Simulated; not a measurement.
# Gd2Ti2O7: the cost of one run

Computed with an electronic-structure code (DFT PBE+U (U_eff = 6 eV on Gd 4f), scalar-relativistic, plane waves, PAW, unless a step's input says otherwise).

### 1 The structure to begin with

It takes space group Fd-3m (No. 227, cubic). Conventional cell: a = 10.187 Å, b = 10.187 Å, c = 10.187 Å, α = 90.00°, β = 90.00°, γ = 90.00°. Gd (site symmetry -3m) is surrounded by 8 O at 2.21 to 2.51 Å. Ti (site symmetry -3m) has 6 O at 1.97 Å as nearest neighbours. Around O (site symmetry -43m) lie 4 Gd at 2.21 Å. O (site symmetry 2mm) is surrounded by 2 Ti at 1.97 Å and 2 Gd at 2.51 Å.

As a file:

```cif
data_structure
_symmetry_space_group_name_H-M 'Fd-3m:1'
_symmetry_Int_Tables_number 227
_cell_length_a 10.1868
_cell_length_b 10.1868
_cell_length_c 10.1868
_cell_angle_alpha 90.000
_cell_angle_beta 90.000
_cell_angle_gamma 90.000
_cell_volume 1057.10
loop_
_atom_site_label
_atom_site_type_symbol
_atom_site_symmetry_multiplicity
_atom_site_Wyckoff_symbol
_atom_site_fract_x
_atom_site_fract_y
_atom_site_fract_z
_atom_site_occupancy
Gd1 Gd 16 d 0.37500 0.87500 0.12500 1
Ti1 Ti 16 c 0.87500 0.87500 0.12500 1
O1 O 8 b 0.25000 0.75000 0.25000 1
O2 O 48 f 0.25000 0.04713 0.25000 1
```

The moments start at Gd 7.00 μB.

### 2 First run, at the start cell

File input.yaml:

```yaml
crystal:
  lattice:
    - [0.0, 5.09341115, 5.09341115]
    - [5.09341115, 0.0, 5.09341115]
    - [5.09341115, 5.09341115, 0.0]
  atoms:
    - { symbol: Gd, position: [0.125, 0.125, 0.625], spin: 7.0 }
    - { symbol: Gd, position: [0.125, 0.625, 0.125], spin: 7.0 }
    - { symbol: Gd, position: [0.625, 0.125, 0.125], spin: 7.0 }
    - { symbol: Gd, position: [0.125, 0.125, 0.125], spin: 7.0 }
    - { symbol: Ti, position: [0.625, 0.625, 0.125] }
    - { symbol: Ti, position: [0.625, 0.125, 0.625] }
    - { symbol: Ti, position: [0.125, 0.625, 0.625] }
    - { symbol: Ti, position: [0.625, 0.625, 0.625] }
    - { symbol: O, position: [0.25, 0.25, 0.25] }
    - { symbol: O, position: [0.0, 0.0, 0.0] }
    - { symbol: O, position: [0.54713289, 0.95286711, 0.54713289] }
    - { symbol: O, position: [0.29713289, 0.70286711, 0.29713289] }
    - { symbol: O, position: [0.54713289, 0.54713289, 0.95286711] }
    - { symbol: O, position: [0.95286711, 0.54713289, 0.54713289] }
    - { symbol: O, position: [0.54713289, 0.95286711, 0.95286711] }
    - { symbol: O, position: [0.95286711, 0.95286711, 0.54713289] }
    - { symbol: O, position: [0.95286711, 0.54713289, 0.95286711] }
    - { symbol: O, position: [0.70286711, 0.29713289, 0.29713289] }
    - { symbol: O, position: [0.29713289, 0.70286711, 0.70286711] }
    - { symbol: O, position: [0.70286711, 0.29713289, 0.70286711] }
    - { symbol: O, position: [0.29713289, 0.29713289, 0.70286711] }
    - { symbol: O, position: [0.70286711, 0.70286711, 0.29713289] }
basis:
  ecutwfc: 420
  ecutrho_ratio: 4
kpoints:
  mp_grid: { grid: [3, 3, 3] }
hamiltonian:
  xc: pbe
  hubbard: { sites: [{ species: Gd, l: f, u_eff: 6.0 }] }
scf:
  occupations: { method: gaussian, width: 0.05 }
output:
  forces: true
  stress: true
  eigenvalues: true
  populations: true
  hubbard: { sites: [{ species: Gd, l: f }] }
magnetization:
  spin_polarized: true
```

Started as:

```sh
$ dft run input.yaml --threads 8 --pin off --max-ram 22528MiB --backend cpu --events-out ev --progress --plain --runs-dir out
```

**Question.** How long does this run take on 8 threads of Arm Neoverse V1, shared host, and how much memory does it need?

About 18 s, with a peak of 1.7 GiB.
